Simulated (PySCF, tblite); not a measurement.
# C₂H₈Cl₄O₂Sn, a solvent cluster: infrared bands, NMR shifts and interaction energy, part 2 of 3

tblite 0.8.0 and PySCF 2.14.0. Atoms count from 0, parts from 1. The steps go on from the part before.

## 5. Counterpoise and decomposition: PBE0-D3(BJ)/def2-SVP

What the job is given:

```
{"job": {"kind": "inter", "xc": "PBE0", "basis": "def2-SVP", "disp": "d3bj", "pairs": true}, "charge": 0, "multiplicity": 1, "parts": [{"atoms": "0-4", "charge": 0, "multiplicity": 1}, {"atoms": "5-10", "charge": 0, "multiplicity": 1}, {"atoms": "11-16", "charge": 0, "multiplicity": 1}]}
Cl     0.167713    -1.057240    -1.555080
Sn    -1.123780     0.236945    -0.103395
Cl    -3.281270    -0.604362     0.158527
Cl    -0.046204     0.904369     1.841623
Cl    -1.419406     2.226117    -1.300355
C     -0.984042    -2.596745     2.561120
O     -0.643945    -2.190331     1.255571
H     -1.933207    -3.139539     2.572700
H     -0.199836    -3.228980     2.985794
H     -1.083373    -1.698139     3.166326
H     -0.554266    -2.988493     0.696840
C     -1.728794    -4.343781    -1.221908
O     -0.455226    -4.186102    -0.629982
H     -2.205175    -3.375478    -1.401861
H     -1.661185    -4.893524    -2.163848
H     -2.332407    -4.916479    -0.519986
H      0.102790    -3.679710    -1.233897
```

Method: PBE0-D3(BJ)/def2-SVP interaction energy, counterpoise and uncorrected, gas phase.

Standard output:

```text
part 1, own basis, geometry of the cluster
coarse grid: 33296 points
cycle   1  E = -2052.2021703420  dE = -2.071e+01  |g| = 2.821e+00  |ddm| = 7.423e+00
cycle   2  E = -2051.2900017991  dE =  9.122e-01  |g| = 3.607e+00  |ddm| = 6.800e+00
cycle   3  E = -2054.0794968632  dE = -2.789e+00  |g| = 1.760e-01  |ddm| = 3.102e+00
cycle   4  E = -2054.0889777762  dE = -9.481e-03  |g| = 7.658e-02  |ddm| = 4.078e-01
cycle   5  E = -2054.0908976924  dE = -1.920e-03  |g| = 1.457e-02  |ddm| = 1.220e-01
cycle   6  E = -2054.0909494708  dE = -5.178e-05  |g| = 3.769e-03  |ddm| = 2.237e-02
cycle   7  E = -2054.0909537110  dE = -4.240e-06  |g| = 7.544e-04  |ddm| = 6.396e-03
final grid: 61032 points
cycle   8  E = -2054.0908948181  dE = -1.354e-08  |g| = 7.537e-04  |ddm| = 2.241e-03
cycle   9  E = -2054.0908947540  dE =  6.414e-08  |g| = 8.734e-04  |ddm| = 2.373e-03
cycle  10  E = -2054.0908949919  dE = -2.379e-07  |g| = 3.563e-05  |ddm| = 1.310e-03
cycle  11  E = -2054.0908949921  dE = -2.301e-10  |g| = 8.102e-06  |ddm| = 4.943e-05
converged SCF energy = -2054.0908949921

part 2, own basis, geometry of the cluster
coarse grid: 4656 points
cycle   1  E = -115.4137805650  dE =  5.779e-02  |g| = 5.715e-01  |ddm| = 2.147e+00
cycle   2  E = -115.3642897017  dE =  4.949e-02  |g| = 7.747e-01  |ddm| = 1.020e+00
cycle   3  E = -115.4759623654  dE = -1.117e-01  |g| = 4.043e-02  |ddm| = 6.099e-01
cycle   4  E = -115.4762463164  dE = -2.840e-04  |g| = 1.617e-02  |ddm| = 3.743e-02
cycle   5  E = -115.4763080686  dE = -6.175e-05  |g| = 3.560e-03  |ddm| = 1.551e-02
cycle   6  E = -115.4763108887  dE = -2.820e-06  |g| = 1.913e-04  |ddm| = 2.750e-03
final grid: 43904 points
cycle   7  E = -115.4976229774  dE = -1.106e-05  |g| = 6.667e-03  |ddm| = 1.379e-02
cycle   8  E = -115.4976172155  dE =  5.762e-06  |g| = 8.680e-03  |ddm| = 1.015e-02
cycle   9  E = -115.4976322451  dE = -1.503e-05  |g| = 5.876e-04  |ddm| = 5.753e-03
cycle  10  E = -115.4976323197  dE = -7.463e-08  |g| = 7.301e-05  |ddm| = 5.386e-04
cycle  11  E = -115.4976323208  dE = -1.075e-09  |g| = 8.925e-06  |ddm| = 5.551e-05
cycle  12  E = -115.4976323208  dE = -1.654e-11  |g| = 1.158e-06  |ddm| = 1.011e-05
converged SCF energy = -115.4976323208

part 3, own basis, geometry of the cluster
coarse grid: 4656 points
cycle   1  E = -115.4142517624  dE =  5.957e-02  |g| = 5.725e-01  |ddm| = 2.148e+00
cycle   2  E = -115.3654995170  dE =  4.875e-02  |g| = 7.728e-01  |ddm| = 1.018e+00
cycle   3  E = -115.4763131459  dE = -1.108e-01  |g| = 4.080e-02  |ddm| = 6.076e-01
cycle   4  E = -115.4766043180  dE = -2.912e-04  |g| = 1.635e-02  |ddm| = 3.801e-02
cycle   5  E = -115.4766677410  dE = -6.342e-05  |g| = 3.508e-03  |ddm| = 1.564e-02
cycle   6  E = -115.4766704736  dE = -2.733e-06  |g| = 1.866e-04  |ddm| = 2.708e-03
final grid: 43904 points
cycle   7  E = -115.4979015841  dE = -1.030e-05  |g| = 6.588e-03  |ddm| = 1.335e-02
cycle   8  E = -115.4978960846  dE =  5.499e-06  |g| = 8.534e-03  |ddm| = 1.010e-02
cycle   9  E = -115.4979107610  dE = -1.468e-05  |g| = 5.924e-04  |ddm| = 5.680e-03
cycle  10  E = -115.4979108361  dE = -7.510e-08  |g| = 6.971e-05  |ddm| = 5.360e-04
cycle  11  E = -115.4979108370  dE = -9.632e-10  |g| = 8.983e-06  |ddm| = 5.318e-05
converged SCF energy = -115.4979108370

part 1, own basis, relaxed alone
coarse grid: 33296 points
cycle   1  E = -2052.2231369258  dE = -2.071e+01  |g| = 2.816e+00  |ddm| = 7.428e+00
cycle   2  E = -2051.3227026771  dE =  9.004e-01  |g| = 3.598e+00  |ddm| = 6.803e+00
cycle   3  E = -2054.0845030779  dE = -2.762e+00  |g| = 1.696e-01  |ddm| = 3.099e+00
cycle   4  E = -2054.0932901788  dE = -8.787e-03  |g| = 7.137e-02  |ddm| = 3.875e-01
cycle   5  E = -2054.0949691053  dE = -1.679e-03  |g| = 1.134e-02  |ddm| = 1.122e-01
cycle   6  E = -2054.0949995304  dE = -3.043e-05  |g| = 6.268e-04  |ddm| = 1.165e-02
cycle   7  E = -2054.0949995989  dE = -6.849e-08  |g| = 3.252e-04  |ddm| = 1.146e-03
final grid: 61032 points
cycle   8  E = -2054.0949001351  dE = -2.545e-08  |g| = 3.715e-04  |ddm| = 1.044e-03
cycle   9  E = -2054.0949001099  dE =  2.521e-08  |g| = 4.724e-04  |ddm| = 1.114e-03
cycle  10  E = -2054.0949001724  dE = -6.253e-08  |g| = 3.641e-05  |ddm| = 6.506e-04
cycle  11  E = -2054.0949001728  dE = -3.693e-10  |g| = 2.527e-06  |ddm| = 4.294e-05
converged SCF energy = -2054.0949001728

part 2, own basis, relaxed alone
coarse grid: 4656 points
cycle   1  E = -115.4145854771  dE =  6.732e-02  |g| = 5.710e-01  |ddm| = 2.151e+00
cycle   2  E = -115.3670266390  dE =  4.756e-02  |g| = 7.677e-01  |ddm| = 1.016e+00
cycle   3  E = -115.4762254313  dE = -1.092e-01  |g| = 4.010e-02  |ddm| = 6.058e-01
cycle   4  E = -115.4765053844  dE = -2.800e-04  |g| = 1.594e-02  |ddm| = 3.703e-02
cycle   5  E = -115.4765653856  dE = -6.000e-05  |g| = 3.534e-03  |ddm| = 1.533e-02
cycle   6  E = -115.4765681682  dE = -2.783e-06  |g| = 1.855e-04  |ddm| = 2.735e-03
final grid: 43904 points
cycle   7  E = -115.4981315710  dE = -1.010e-05  |g| = 6.836e-03  |ddm| = 1.341e-02
cycle   8  E = -115.4981254032  dE =  6.168e-06  |g| = 8.940e-03  |ddm| = 1.037e-02
cycle   9  E = -115.4981412149  dE = -1.581e-05  |g| = 5.564e-04  |ddm| = 5.895e-03
cycle  10  E = -115.4981412824  dE = -6.748e-08  |g| = 6.743e-05  |ddm| = 5.094e-04
cycle  11  E = -115.4981412833  dE = -9.217e-10  |g| = 8.302e-06  |ddm| = 5.298e-05
converged SCF energy = -115.4981412833

part 3, own basis, relaxed alone: E = -115.4981412833 (as before)

cluster
final grid: 148840 points
cycle   1  E = -2285.1257809549  dE = -3.431e-02  |g| = 6.201e-02  |ddm| = 8.141e-01
cycle   2  E = -2285.1259390987  dE = -1.581e-04  |g| = 7.030e-02  |ddm| = 1.658e-01
cycle   3  E = -2285.1271500101  dE = -1.211e-03  |g| = 1.075e-02  |ddm| = 8.856e-02
cycle   4  E = -2285.1271767201  dE = -2.671e-05  |g| = 3.672e-03  |ddm| = 1.441e-02
cycle   5  E = -2285.1271800585  dE = -3.338e-06  |g| = 1.439e-03  |ddm| = 5.349e-03
cycle   6  E = -2285.1271805019  dE = -4.434e-07  |g| = 2.783e-04  |ddm| = 1.435e-03
cycle   7  E = -2285.1271805174  dE = -1.554e-08  |g| = 8.002e-05  |ddm| = 2.954e-04
cycle   8  E = -2285.1271805189  dE = -1.461e-09  |g| = 2.217e-05  |ddm| = 1.093e-04
cycle   9  E = -2285.1271805190  dE = -1.328e-10  |g| = 5.701e-06  |ddm| = 3.624e-05
converged SCF energy = -2285.1271805190

part 1 in the basis of the cluster
final grid: 148840 points
cycle   1  E = -2054.0952161431  dE = -4.321e-03  |g| = 8.836e-03  |ddm| = 3.305e-01
cycle   2  E = -2054.0952460187  dE = -2.988e-05  |g| = 5.175e-03  |ddm| = 2.787e-02
cycle   3  E = -2054.0952522943  dE = -6.276e-06  |g| = 2.156e-03  |ddm| = 9.353e-03
cycle   4  E = -2054.0952535493  dE = -1.255e-06  |g| = 6.902e-04  |ddm| = 3.684e-03
cycle   5  E = -2054.0952536808  dE = -1.315e-07  |g| = 9.242e-05  |ddm| = 9.776e-04
cycle   6  E = -2054.0952536833  dE = -2.499e-09  |g| = 2.052e-05  |ddm| = 1.525e-04
cycle   7  E = -2054.0952536834  dE = -1.164e-10  |g| = 4.400e-06  |ddm| = 3.484e-05
converged SCF energy = -2054.0952536834

part 2 in the basis of the cluster
final grid: 148840 points
cycle   1  E = -115.5028227983  dE = -5.188e-03  |g| = 2.286e-02  |ddm| = 2.855e-01
cycle   2  E = -115.5028164248  dE =  6.373e-06  |g| = 2.830e-02  |ddm| = 4.302e-02
cycle   3  E = -115.5029640164  dE = -1.476e-04  |g| = 2.775e-03  |ddm| = 2.134e-02
cycle   4  E = -115.5029653928  dE = -1.376e-06  |g| = 1.135e-03  |ddm| = 3.039e-03
cycle   5  E = -115.5029657147  dE = -3.219e-07  |g| = 5.893e-05  |ddm| = 9.906e-04
cycle   6  E = -115.5029657157  dE = -9.411e-10  |g| = 1.222e-05  |ddm| = 7.680e-05
converged SCF energy = -115.5029657157

part 3 in the basis of the cluster
final grid: 148840 points
cycle   1  E = -115.5024545852  dE = -4.552e-03  |g| = 2.069e-02  |ddm| = 3.301e-01
cycle   2  E = -115.5024596548  dE = -5.070e-06  |g| = 2.507e-02  |ddm| = 4.017e-02
cycle   3  E = -115.5025753335  dE = -1.157e-04  |g| = 2.724e-03  |ddm| = 1.932e-02
cycle   4  E = -115.5025767526  dE = -1.419e-06  |g| = 1.016e-03  |ddm| = 3.050e-03
cycle   5  E = -115.5025770115  dE = -2.589e-07  |g| = 8.166e-05  |ddm| = 9.119e-04
cycle   6  E = -115.5025770133  dE = -1.742e-09  |g| = 1.457e-05  |ddm| = 1.000e-04
cycle   7  E = -115.5025770133  dE = -5.883e-11  |g| = 1.258e-06  |ddm| = 1.741e-05
converged SCF energy = -115.5025770133

parts 1 and 2 in the basis of the cluster
final grid: 148840 points
cycle   1  E = -2169.6106919959  dE = -1.826e-02  |g| = 4.739e-02  |ddm| = 5.951e-01
cycle   2  E = -2169.6105628283  dE =  1.292e-04  |g| = 5.946e-02  |ddm| = 1.309e-01
cycle   3  E = -2169.6114323066  dE = -8.695e-04  |g| = 7.031e-03  |ddm| = 7.101e-02
cycle   4  E = -2169.6114426577  dE = -1.035e-05  |g| = 2.661e-03  |ddm| = 8.302e-03
cycle   5  E = -2169.6114444006  dE = -1.743e-06  |g| = 8.845e-04  |ddm| = 3.393e-03
cycle   6  E = -2169.6114445704  dE = -1.698e-07  |g| = 1.799e-04  |ddm| = 1.005e-03
cycle   7  E = -2169.6114445784  dE = -7.999e-09  |g| = 4.422e-05  |ddm| = 2.396e-04
cycle   8  E = -2169.6114445789  dE = -5.348e-10  |g| = 1.062e-05  |ddm| = 6.616e-05
converged SCF energy = -2169.6114445789

parts 1 and 3 in the basis of the cluster
final grid: 148840 points
cycle   1  E = -2169.5984662406  dE = -1.003e-02  |g| = 2.750e-02  |ddm| = 5.211e-01
cycle   2  E = -2169.5984963570  dE = -3.012e-05  |g| = 3.050e-02  |ddm| = 6.752e-02
cycle   3  E = -2169.5987047593  dE = -2.084e-04  |g| = 4.789e-03  |ddm| = 3.293e-02
cycle   4  E = -2169.5987091245  dE = -4.365e-06  |g| = 1.492e-03  |ddm| = 5.143e-03
cycle   5  E = -2169.5987097054  dE = -5.809e-07  |g| = 5.033e-04  |ddm| = 2.245e-03
cycle   6  E = -2169.5987097715  dE = -6.614e-08  |g| = 5.488e-05  |ddm| = 6.687e-04
cycle   7  E = -2169.5987097725  dE = -9.231e-10  |g| = 2.022e-05  |ddm| = 1.011e-04
converged SCF energy = -2169.5987097725

parts 2 and 3 in the basis of the cluster
final grid: 148840 points
cycle   1  E = -231.0139165088  dE = -1.703e-02  |g| = 3.463e-02  |ddm| = 5.426e-01
cycle   2  E = -231.0140875055  dE = -1.710e-04  |g| = 3.557e-02  |ddm| = 7.027e-02
cycle   3  E = -231.0143146504  dE = -2.271e-04  |g| = 7.014e-03  |ddm| = 2.946e-02
cycle   4  E = -231.0143240789  dE = -9.429e-06  |g| = 1.748e-03  |ddm| = 6.602e-03
cycle   5  E = -231.0143247368  dE = -6.579e-07  |g| = 6.681e-04  |ddm| = 2.015e-03
cycle   6  E = -231.0143248303  dE = -9.351e-08  |g| = 1.132e-04  |ddm| = 5.576e-04
cycle   7  E = -231.0143248325  dE = -2.184e-09  |g| = 4.418e-05  |ddm| = 1.144e-04
cycle   8  E = -231.0143248329  dE = -3.988e-10  |g| = 3.243e-06  |ddm| = 3.499e-05
converged SCF energy = -231.0143248329

Interaction energy (kcal/mol)
  counterpoise      -21.537
  uncorrected       -30.550
  dispersion part    -4.980
  deformation         2.998
  binding           -18.538

Decomposition of the uncorrected value (kcal/mol)
  electrostatic     -23.871
  Pauli              20.711
  orbital           -22.411
  dispersion         -4.980

Charge of each part in the cluster: -0.056 0.024 0.032

Pairs (kcal/mol): 1-2 -10.887, 1-3 -2.053, 2-3 -6.402
  two-body sum -19.343, many-body rest -2.194
```

Run time: 2.8 min. Hardware: 1 thread of Arm Neoverse N1, shared host; peak memory 0.63 GiB.

Contacts at this geometry (a selection, picked against the atoms' radii; other short pairs can be missing):

```tsv
atoms	distance (Å)	kind (by distance and angle)	angle (°)
H10···O12	1.79	hydrogen bond	167
Sn1···O6	2.82	tetrel bond	177
H16···Cl0	2.64	hydrogen bond	128
```

The decomposition goes in steps from the parts' own densities: electrostatics between them unchanged, then the rise on making their orbitals orthogonal (called Pauli here; it holds the exchange-correlation between the parts too, so it can be small or negative at long range), then orbital relaxation, then the dispersion term. Charges of the parts share the cluster's density out in proportion to the parts' own densities.

The SCF energies in the log hold no dispersion term; the tabulated energies do.

The parts:

```tsv
part	SMILES	deformation (kcal/mol)	HOMO alone (eV)	charge in the cluster (e)
1	[Cl][Sn]([Cl])([Cl])[Cl]	2.53	-9.62	-0.056
2	CO	0.32	-7.54	0.024
3	CO	0.14	-7.54	0.032
```

## 6. Counterpoise and decomposition: TPSSh-D3(BJ)/def2-SVP

The job, as its differences from that of step 5:

```diff
@@ -1,2 +1,2 @@
-{"job": {"kind": "inter", "xc": "PBE0", "basis": "def2-SVP", "disp": "d3bj", "pairs": true}, "charge": 0, "multiplicity": 1, "parts": [{"atoms": "0-4", "charge": 0, "multiplicity": 1}, {"atoms": "5-10", "charge": 0, "multiplicity": 1}, {"atoms": "11-16", "charge": 0, "multiplicity": 1}]}
+{"job": {"kind": "inter", "xc": "TPSSh", "basis": "def2-SVP", "disp": "d3bj"}, "charge": 0, "multiplicity": 1, "parts": [{"atoms": "0-4", "charge": 0, "multiplicity": 1}, {"atoms": "5-10", "charge": 0, "multiplicity": 1}, {"atoms": "11-16", "charge": 0, "multiplicity": 1}]}
 Cl     0.167713    -1.057240    -1.555080
```

Method: TPSSh-D3(BJ)/def2-SVP interaction energy, counterpoise and uncorrected, gas phase.

Standard output:

```text
part 1, own basis, geometry of the cluster
coarse grid: 33296 points
cycle   1  E = -2052.3854394444  dE = -2.018e+01  |g| = 3.111e+00  |ddm| = 7.656e+00
cycle   2  E = -2049.9807794585  dE =  2.405e+00  |g| = 4.932e+00  |ddm| = 7.509e+00
cycle   3  E = -2054.5788132688  dE = -4.598e+00  |g| = 5.249e-01  |ddm| = 3.410e+00
cycle   4  E = -2054.6508995851  dE = -7.209e-02  |g| = 2.891e-01  |ddm| = 1.164e+00
cycle   5  E = -2054.6768828307  dE = -2.598e-02  |g| = 2.012e-02  |ddm| = 3.762e-01
cycle   6  E = -2054.6769550112  dE = -7.218e-05  |g| = 1.029e-02  |ddm| = 4.613e-02
cycle   7  E = -2054.6769888551  dE = -3.384e-05  |g| = 1.864e-03  |ddm| = 1.837e-02
cycle   8  E = -2054.6769898439  dE = -9.888e-07  |g| = 4.401e-04  |ddm| = 3.072e-03
final grid: 61032 points
cycle   9  E = -2054.6770893481  dE = -1.203e-07  |g| = 5.620e-04  |ddm| = 1.869e-03
cycle  10  E = -2054.6770892727  dE =  7.536e-08  |g| = 7.426e-04  |ddm| = 1.829e-03
cycle  11  E = -2054.6770894355  dE = -1.628e-07  |g| = 9.334e-05  |ddm| = 1.145e-03
cycle  12  E = -2054.6770894381  dE = -2.542e-09  |g| = 1.144e-05  |ddm| = 1.201e-04
cycle  13  E = -2054.6770894381  dE = -3.865e-11  |g| = 3.400e-06  |ddm| = 2.120e-05
converged SCF energy = -2054.6770894381

part 2, own basis, geometry of the cluster
coarse grid: 20248 points
cycle   1  E = -115.5581263394  dE =  5.413e-02  |g| = 6.260e-01  |ddm| = 2.168e+00
cycle   2  E = -115.4565525139  dE =  1.016e-01  |g| = 9.563e-01  |ddm| = 1.290e+00
cycle   3  E = -115.6321532596  dE = -1.756e-01  |g| = 5.646e-02  |ddm| = 8.507e-01
cycle   4  E = -115.6327080803  dE = -5.548e-04  |g| = 2.524e-02  |ddm| = 5.770e-02
cycle   5  E = -115.6328657614  dE = -1.577e-04  |g| = 4.745e-03  |ddm| = 2.447e-02
cycle   6  E = -115.6328706617  dE = -4.900e-06  |g| = 2.380e-04  |ddm| = 3.558e-03
final grid: 43904 points
cycle   7  E = -115.6328757024  dE = -1.353e-08  |g| = 1.726e-04  |ddm| = 4.998e-04
cycle   8  E = -115.6328756985  dE =  3.963e-09  |g| = 2.338e-04  |ddm| = 2.906e-04
cycle   9  E = -115.6328757088  dE = -1.031e-08  |g| = 2.850e-05  |ddm| = 1.700e-04
cycle  10  E = -115.6328757090  dE = -1.711e-10  |g| = 2.796e-06  |ddm| = 2.350e-05
converged SCF energy = -115.6328757090

part 3, own basis, geometry of the cluster
coarse grid: 20248 points
cycle   1  E = -115.5584597571  dE =  5.576e-02  |g| = 6.269e-01  |ddm| = 2.169e+00
cycle   2  E = -115.4583464479  dE =  1.001e-01  |g| = 9.534e-01  |ddm| = 1.287e+00
cycle   3  E = -115.6322977197  dE = -1.740e-01  |g| = 5.708e-02  |ddm| = 8.479e-01
cycle   4  E = -115.6328708124  dE = -5.731e-04  |g| = 2.540e-02  |ddm| = 5.856e-02
cycle   5  E = -115.6330308812  dE = -1.601e-04  |g| = 4.677e-03  |ddm| = 2.456e-02
cycle   6  E = -115.6330356321  dE = -4.751e-06  |g| = 2.321e-04  |ddm| = 3.502e-03
final grid: 43904 points
cycle   7  E = -115.6330786340  dE = -9.029e-09  |g| = 1.872e-04  |ddm| = 4.977e-04
cycle   8  E = -115.6330786281  dE =  5.836e-09  |g| = 2.632e-04  |ddm| = 3.172e-04
cycle   9  E = -115.6330786413  dE = -1.312e-08  |g| = 2.637e-05  |ddm| = 1.872e-04
cycle  10  E = -115.6330786414  dE = -1.471e-10  |g| = 3.046e-06  |ddm| = 2.225e-05
converged SCF energy = -115.6330786414

part 1, own basis, relaxed alone
coarse grid: 33296 points
cycle   1  E = -2052.4129789318  dE = -2.019e+01  |g| = 3.104e+00  |ddm| = 7.662e+00
cycle   2  E = -2050.0393818519  dE =  2.374e+00  |g| = 4.907e+00  |ddm| = 7.516e+00
cycle   3  E = -2054.5907734724  dE = -4.551e+00  |g| = 5.047e-01  |ddm| = 3.420e+00
cycle   4  E = -2054.6574072412  dE = -6.663e-02  |g| = 2.731e-01  |ddm| = 1.107e+00
cycle   5  E = -2054.6804942133  dE = -2.309e-02  |g| = 1.566e-02  |ddm| = 3.536e-01
cycle   6  E = -2054.6805475373  dE = -5.332e-05  |g| = 2.206e-03  |ddm| = 2.964e-02
cycle   7  E = -2054.6805484299  dE = -8.926e-07  |g| = 8.733e-04  |ddm| = 3.445e-03
final grid: 61032 points
cycle   8  E = -2054.6806090835  dE = -1.443e-07  |g| = 8.564e-04  |ddm| = 2.447e-03
cycle   9  E = -2054.6806089679  dE =  1.156e-07  |g| = 1.049e-03  |ddm| = 2.470e-03
cycle  10  E = -2054.6806092602  dE = -2.922e-07  |g| = 1.829e-04  |ddm| = 1.579e-03
cycle  11  E = -2054.6806092701  dE = -9.938e-09  |g| = 8.678e-06  |ddm| = 2.276e-04
cycle  12  E = -2054.6806092701  dE = -1.182e-11  |g| = 3.823e-06  |ddm| = 1.861e-05
converged SCF energy = -2054.6806092701

part 2, own basis, relaxed alone
coarse grid: 20248 points
cycle   1  E = -115.5588306938  dE =  6.280e-02  |g| = 6.262e-01  |ddm| = 2.172e+00
cycle   2  E = -115.4603997823  dE =  9.843e-02  |g| = 9.488e-01  |ddm| = 1.286e+00
cycle   3  E = -115.6324158792  dE = -1.720e-01  |g| = 5.604e-02  |ddm| = 8.469e-01
cycle   4  E = -115.6329646946  dE = -5.488e-04  |g| = 2.493e-02  |ddm| = 5.729e-02
cycle   5  E = -115.6331184546  dE = -1.538e-04  |g| = 4.715e-03  |ddm| = 2.421e-02
cycle   6  E = -115.6331233081  dE = -4.853e-06  |g| = 2.308e-04  |ddm| = 3.547e-03
final grid: 43904 points
cycle   7  E = -115.6331733329  dE = -9.961e-09  |g| = 2.029e-04  |ddm| = 4.550e-04
cycle   8  E = -115.6331733259  dE =  6.975e-09  |g| = 2.863e-04  |ddm| = 3.401e-04
cycle   9  E = -115.6331733413  dE = -1.537e-08  |g| = 2.681e-05  |ddm| = 2.029e-04
cycle  10  E = -115.6331733414  dE = -1.559e-10  |g| = 2.739e-06  |ddm| = 2.293e-05
converged SCF energy = -115.6331733414

part 3, own basis, relaxed alone: E = -115.6331733414 (as before)

cluster
final grid: 148840 points
cycle   1  E = -2285.9794454778  dE = -3.591e-02  |g| = 7.232e-02  |ddm| = 8.943e-01
cycle   2  E = -2285.9780929946  dE =  1.352e-03  |g| = 1.063e-01  |ddm| = 2.003e-01
cycle   3  E = -2285.9808148218  dE = -2.722e-03  |g| = 1.018e-02  |ddm| = 1.249e-01
cycle   4  E = -2285.9808359537  dE = -2.113e-05  |g| = 3.633e-03  |ddm| = 1.214e-02
cycle   5  E = -2285.9808386562  dE = -2.703e-06  |g| = 1.599e-03  |ddm| = 4.739e-03
cycle   6  E = -2285.9808391684  dE = -5.122e-07  |g| = 4.274e-04  |ddm| = 1.624e-03
cycle   7  E = -2285.9808392064  dE = -3.799e-08  |g| = 6.480e-05  |ddm| = 3.831e-04
cycle   8  E = -2285.9808392073  dE = -9.732e-10  |g| = 2.040e-05  |ddm| = 9.535e-05
converged SCF energy = -2285.9808392073

part 1 in the basis of the cluster
final grid: 148840 points
cycle   1  E = -2054.6812758509  dE = -4.186e-03  |g| = 8.345e-03  |ddm| = 3.366e-01
cycle   2  E = -2054.6812856833  dE = -9.832e-06  |g| = 7.089e-03  |ddm| = 2.386e-02
cycle   3  E = -2054.6812983906  dE = -1.271e-05  |g| = 2.149e-03  |ddm| = 1.154e-02
cycle   4  E = -2054.6812997325  dE = -1.342e-06  |g| = 5.390e-04  |ddm| = 3.728e-03
cycle   5  E = -2054.6812998106  dE = -7.815e-08  |g| = 1.249e-04  |ddm| = 7.670e-04
cycle   6  E = -2054.6812998151  dE = -4.543e-09  |g| = 3.327e-05  |ddm| = 2.150e-04
cycle   7  E = -2054.6812998155  dE = -3.183e-10  |g| = 4.520e-06  |ddm| = 5.258e-05
converged SCF energy = -2054.6812998155

part 2 in the basis of the cluster
final grid: 148840 points
cycle   1  E = -115.6382422445  dE = -5.365e-03  |g| = 2.617e-02  |ddm| = 3.072e-01
cycle   2  E = -115.6380849896  dE =  1.573e-04  |g| = 4.022e-02  |ddm| = 5.239e-02
cycle   3  E = -115.6383858662  dE = -3.009e-04  |g| = 2.085e-03  |ddm| = 2.995e-02
cycle   4  E = -115.6383864483  dE = -5.821e-07  |g| = 1.213e-03  |ddm| = 2.338e-03
cycle   5  E = -115.6383868245  dE = -3.762e-07  |g| = 7.739e-05  |ddm| = 1.090e-03
cycle   6  E = -115.6383868260  dE = -1.516e-09  |g| = 7.653e-06  |ddm| = 8.584e-05
cycle   7  E = -115.6383868260  dE = -1.086e-11  |g| = 1.224e-06  |ddm| = 7.203e-06
converged SCF energy = -115.6383868260

part 3 in the basis of the cluster
final grid: 148840 points
cycle   1  E = -115.6377606763  dE = -4.692e-03  |g| = 2.368e-02  |ddm| = 3.547e-01
cycle   2  E = -115.6376361988  dE =  1.245e-04  |g| = 3.618e-02  |ddm| = 4.668e-02
cycle   3  E = -115.6378790172  dE = -2.428e-04  |g| = 1.910e-03  |ddm| = 2.716e-02
cycle   4  E = -115.6378795290  dE = -5.118e-07  |g| = 1.079e-03  |ddm| = 2.140e-03
cycle   5  E = -115.6378798258  dE = -2.968e-07  |g| = 1.002e-04  |ddm| = 9.912e-04
cycle   6  E = -115.6378798282  dE = -2.398e-09  |g| = 7.873e-06  |ddm| = 1.040e-04
cycle   7  E = -115.6378798282  dE = -1.361e-11  |g| = 1.459e-06  |ddm| = 8.232e-06
converged SCF energy = -115.6378798282

Interaction energy (kcal/mol)
  counterpoise      -21.230
  uncorrected       -30.349
  dispersion part    -6.626
  deformation         2.484
  binding           -18.746

Decomposition of the uncorrected value (kcal/mol)
  electrostatic     -23.335
  Pauli              23.023
  orbital           -23.411
  dispersion         -6.626

Charge of each part in the cluster: -0.061 0.027 0.034
```

Run time: 2.7 min. Hardware: 1 thread of Arm Neoverse N1, shared host; peak memory 0.63 GiB.

Counterpoise interaction energy: -21.23 kcal/mol.

## 7. Comparing the runs

Energies in kcal/mol, with wall time:

```tsv
run	counterpoise	BSSE	electrostatic	Pauli	orbital	dispersion	time
PBE0-D3(BJ)/def2-SVP	-21.54	9.01	-23.87	20.71	-22.41	-4.98	2.8 min
TPSSh-D3(BJ)/def2-SVP	-21.23	9.12	-23.33	23.02	-23.41	-6.63	2.7 min
```

[end of part 2 of 3]
